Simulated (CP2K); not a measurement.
**PM3 run of BP2H6Cl (SMILES P[B@@H-]([P@@H3+])Cl)**

What is the vertical electron affinity of BP2H6Cl at PM3? 

Program for the calculation: CP2K 2026.2.

2 further runs of the same task are left out: 1 that didn't finish, 1 set aside as unsound or not needed.

## 1. The system as given

BP2H6Cl: 10 atoms, total charge 0, spin state singlet. SMILES: `P[B@@H-]([P@@H3+])Cl`. The coordinates come from a GFN2-xTB relaxation. This is one conformer, not always the lowest.

Bond lengths: P1–B2 1.974 Å, B2–P3 1.932 Å, B2–Cl4 1.863 Å, P1–H5 1.383 Å, P1–H6 1.387 Å, B2–H7 1.180 Å, P3–H8 1.374 Å, P3–H9 1.377 Å, P3–H10 1.397 Å. Some angles: P1–B2–P3 107.4°, P1–B2–Cl4 110.6°, P3–B2–Cl4 89.5°, P1–B2–H7 118.5°, P3–B2–H7 114.1°, Cl4–B2–H7 113.0°, B2–P1–H5 96.0°, B2–P1–H6 95.6°, B2–P3–H8 110.6°, B2–P3–H9 114.3°.

## 2. Energy and forces at PM3

molecule.xyz reads:

```xyz
10

P     -1.720440     0.673490    -0.421770
B      0.223080     0.365770    -0.575330
P      0.744800    -0.771950     0.896720
Cl     0.575450    -1.030250    -1.757390
H     -1.860620     1.321260    -1.635660
H     -1.614470     1.869940     0.272230
H      0.929460     1.296440    -0.738310
H     -0.051560    -1.890500     0.949120
H      1.982440    -1.356250     0.749050
H      0.791870    -0.477950     2.261340
```

run.inp reads:

```
&GLOBAL
    PROJECT_NAME run
    RUN_TYPE ENERGY_FORCE
    PRINT_LEVEL MEDIUM
&END GLOBAL

&FORCE_EVAL
    METHOD Quickstep
    &DFT
        &QS
            METHOD PM3
            EPS_DEFAULT 1.0E-10
            &SE
                &COULOMB
                    CUTOFF [angstrom] 50
                    RC_RANGE [angstrom] 0
                &END COULOMB
                &EXCHANGE
                    CUTOFF [angstrom] 50
                    RC_RANGE [angstrom] 0
                &END EXCHANGE
            &END SE
        &END QS
        &POISSON
            PERIODIC NONE
            POISSON_SOLVER ANALYTIC
        &END POISSON
        ! self-consistent field
        &SCF
            SCF_GUESS ATOMIC
            EPS_SCF 1.0E-06
            MAX_SCF 80
            &DIAGONALIZATION
                ALGORITHM STANDARD
            &END DIAGONALIZATION
            &MIXING
                METHOD DIRECT_P_MIXING
                ALPHA 0.4
            &END MIXING
        &END SCF
        &PRINT
            &MOMENTS
                PERIODIC F
                REFERENCE COM
                MAX_MOMENT 1
            &END MOMENTS
            &MO ON
                ENERGIES T
                OCCUPATION_NUMBERS T
                NDIGITS 6
                &EACH
                    QS_SCF 0
                &END EACH
                ADD_LAST NUMERIC
            &END MO
            &HIRSHFELD OFF
            &END HIRSHFELD
        &END PRINT
    &END DFT
    &SUBSYS
        ! vacuum box
        &CELL
            ABC 11.8 11.8 12
            PERIODIC NONE
        &END CELL
        &TOPOLOGY
            COORD_FILE_NAME molecule.xyz
            COORD_FILE_FORMAT XYZ
            &CENTER_COORDINATES
            &END CENTER_COORDINATES
        &END TOPOLOGY
    &END SUBSYS
    ! extra output
    &PRINT
        &FORCES ON
        &END FORCES
    &END PRINT
&END FORCE_EVAL
```

Launch:

```
$ OMP_NUM_THREADS=1 cp2k.psmp run.inp > run.out
```

What it wrote:

```text
CP2K| version string:                                       CP2K version 2026.2
[...]
 GLOBAL| Method name                                                        CP2K
[...]
 GLOBAL| Run type                                                   ENERGY_FORCE
[...]
                             - Atoms:                                         10
[...]
                             - Spherical basis functions:                     22
[...]
 Number of electrons:                                                         26
[...]
     1 P_Mix/Diag. 0.40E+00    0.0     0.89458284       -21.4896512139 -2.15E+01
[...]
    24 DIIS/Diag.  0.31E-06    0.0     0.00000091       -26.1231537053 -4.70E-12
  *** SCF run converged in    24 steps ***
  Core-core repulsion energy [eV]:                           1390.56259179207404
  Core Hamiltonian energy [eV]:                             -1009.23600137891037
  Two-electron integral energy [eV]:                        -2184.34750686427878
  Electronic energy [eV]:                                   -2101.40975481104988
  Total energy [eV]:                                         -710.84716301897583
  Atomic reference energy [eV]:                               708.91487723725629
  Heat of formation [kcal/mol]:                               -44.55957222468849
[...]
 SE_DIPOLE| Moment [Debye]         -1.42960437       0.06601271      -5.21152500
 SE_DIPOLE| Derivative [a.u.]       0.00000000       0.00000000       0.00000000
 ENERGY| Total FORCE_EVAL ( QS ) energy [hartree]            -26.123153705309683
 FORCES| Atomic forces [hartree/bohr]
 FORCES|   Atom     x               y               z               |f|
 FORCES|      1  3.26991951E-02  2.03145543E-02 -1.01451024E-02   3.98100688E-02
 FORCES|      2 -8.40657548E-03 -6.73966538E-02  1.80896780E-02   7.02866694E-02
 FORCES|      3  7.52249985E-04 -1.05465870E-02 -5.89895215E-03   1.21076015E-02
 FORCES|      4 -7.04105060E-03  3.02172300E-02  1.88862221E-02   3.63228133E-02
 FORCES|      5 -2.57281950E-03 -7.48812707E-03  5.54592777E-03   9.66688999E-03
 FORCES|      6 -3.36546655E-03 -6.72980772E-03 -7.90087626E-04   7.56577263E-03
 FORCES|      7 -2.12418407E-03  7.08856543E-03  1.11561228E-03   7.48361601E-03
 FORCES|      8  1.04532753E-02  1.79322653E-02 -1.60103798E-03   2.08182715E-02
 FORCES|      9 -1.81518545E-02  1.33894187E-02  1.03985996E-04   2.25560894E-02
 FORCES|     10 -2.24276965E-03  3.21914183E-03 -2.53062460E-02   2.56085723E-02
 FORCES| Sum    -7.77156117E-16  1.45716772E-16 -1.17961196E-16
 FORCES| Total atomic force                                       7.99449718E-16
[...]
```

Wall time 0.46 s (1 thread of Arm Neoverse N1, shared host); peak memory 0.14 GiB.

## 3. The doublet anion

molecule.xyz is that of step 2.

qs.inp reads:

```
&GLOBAL
  PROJECT qs
  RUN_TYPE ENERGY_FORCE
  PRINT_LEVEL MEDIUM
&END GLOBAL
&FORCE_EVAL
  METHOD QUICKSTEP
  &DFT
    CHARGE -1
    MULTIPLICITY 2
    SPIN_POLARIZED T
    # Quickstep
    &QS
      METHOD PM3
      EPS_DEFAULT 1.0E-10
      &SE
        &COULOMB
          CUTOFF [angstrom] 50
          RC_RANGE [angstrom] 0
        &END COULOMB
        &EXCHANGE
          CUTOFF [angstrom] 50
          RC_RANGE [angstrom] 0
        &END EXCHANGE
      &END SE
    &END QS
    # no periodic images
    &POISSON
      PERIODIC NONE
      POISSON_SOLVER ANALYTIC
    &END POISSON
    &SCF
      SCF_GUESS ATOMIC
      EPS_SCF 1.0E-06
      MAX_SCF 100
      ADDED_MOS 2
      &DIAGONALIZATION
        ALGORITHM STANDARD
      &END DIAGONALIZATION
      &MIXING
        METHOD DIRECT_P_MIXING
        ALPHA 0.4
      &END MIXING
    &END SCF
    # extra output
    &PRINT
      &MOMENTS
        PERIODIC F
        REFERENCE COM
        MAX_MOMENT 1
      &END MOMENTS
      &MO ON
        ENERGIES T
        OCCUPATION_NUMBERS T
        NDIGITS 6
        &EACH
          QS_SCF 0
        &END EACH
        ADD_LAST NUMERIC
      &END MO
      &HIRSHFELD OFF
      &END HIRSHFELD
    &END PRINT
  &END DFT
  # atoms, cell and kinds
  &SUBSYS
    # box in angstrom
    &CELL
      ABC 11.8 11.8 12
      PERIODIC NONE
    &END CELL
    &TOPOLOGY
      COORD_FILE_NAME molecule.xyz
      COORD_FILE_FORMAT XYZ
      &CENTER_COORDINATES
      &END CENTER_COORDINATES
    &END TOPOLOGY
  &END SUBSYS
  &PRINT
    &FORCES ON
    &END FORCES
  &END PRINT
&END FORCE_EVAL
```

Launch:

```
$ OMP_NUM_THREADS=1 cp2k.psmp -i qs.inp > qs.out 2>&1
```

What it wrote:

```text
CP2K| version string:                                       CP2K version 2026.2
[...]
 GLOBAL| Method name                                                        CP2K
[...]
 GLOBAL| Run type                                                   ENERGY_FORCE
[...]
                             - Atoms:                                         10
[...]
                             - Spherical basis functions:                     22
[...]
 Number of electrons:                                                         14
[...]
     1 P_Mix/Diag. 0.40E+00    0.0     0.45066167       -21.7501965361 -2.18E+01
[...]
    37 DIIS/Diag.  0.31E-06    0.0     0.00000056       -26.1557540679 -4.45E-12
  *** SCF run converged in    37 steps ***
  Core-core repulsion energy [eV]:                           1390.56259179207404
  Core Hamiltonian energy [eV]:                             -1036.46663247657989
  Two-electron integral energy [eV]:                        -2131.66044662975264
  Electronic energy [eV]:                                   -2102.29685579145598
  Total energy [eV]:                                         -711.73426399938216
  Atomic reference energy [eV]:                               708.91487723725629
  Heat of formation [kcal/mol]:                               -65.01660843588212
[...]
 SE_DIPOLE| Moment [Debye]         -1.63603019       1.67167073      -3.21975562
 SE_DIPOLE| Derivative [a.u.]       0.00000000       0.00000000       0.00000000
 ENERGY| Total FORCE_EVAL ( QS ) energy [hartree]            -26.155754067905058
 FORCES| Atomic forces [hartree/bohr]
 FORCES|   Atom     x               y               z               |f|
 FORCES|      1  2.67797154E-02  1.19229882E-02 -1.73836488E-03   2.93655021E-02
 FORCES|      2 -2.20675491E-02 -4.44874265E-02 -8.12830032E-03   5.03207423E-02
 FORCES|      3 -1.35875457E-03  2.11984464E-03 -7.38550548E-03   7.80292551E-03
 FORCES|      4 -1.73313391E-03  1.87660143E-02  1.42606075E-02   2.36332810E-02
 FORCES|      5 -8.75253728E-04 -4.68375699E-03  1.51414074E-03   4.99962707E-03
 FORCES|      6 -3.40891642E-03 -2.45436783E-03  9.67173222E-04   4.31045899E-03
 FORCES|      7  3.99123988E-03  7.27523556E-03  4.85394269E-03   9.61352213E-03
 FORCES|      8  6.72983516E-03  7.74423438E-03 -1.22790445E-03   1.03330343E-02
 FORCES|      9 -8.16080320E-03  3.99009303E-03 -2.66844337E-04   9.08794570E-03
 FORCES|     10  1.03620509E-04 -1.92858768E-04 -2.84894465E-03   2.85734446E-03
 FORCES| Sum    -4.16333634E-17 -2.15105711E-16  1.52655666E-16
 FORCES| Total atomic force                                       2.67034747E-16
[...]
```

It took 0.57 s on 1 thread of Arm Neoverse N1, shared host; peak memory 0.14 GiB.

## 4. Outcome

Level: PM3.

| quantity | value |
| --- | --- |
| singlet BP2H6Cl: total energy | -26.12315 Eh |
| singlet BP2H6Cl: dipole moment | 5.40 D |
| singlet BP2H6Cl: HOMO energy | -8.80 eV |
| singlet BP2H6Cl: heat of formation at this unrelaxed shape | -44.6 kcal/mol |
| singlet BP2H6Cl: largest force on an atom | 3.614 eV/Å |
| doublet anion: total energy | -26.15575 Eh |
| doublet anion: HOMO energy (highest over α and β) | -1.42 eV |
| doublet anion: LUMO energy (lowest over α and β) | 4.82 eV |
| doublet anion: heat of formation at this unrelaxed shape | -65.0 kcal/mol |
| doublet anion: largest force on an atom | 2.588 eV/Å |
| vertical electron affinity (to the doublet anion) | 0.887 eV |

**Reading.** At fixed nuclei the extra electron is bound by 0.89 eV (20.5 kcal/mol). The largest force (singlet BP2H6Cl) is 3.61 eV/Å: the shape isn't a stationary point for this species at this level. A minimal valence basis can't be trusted even for the sign of an electron affinity.
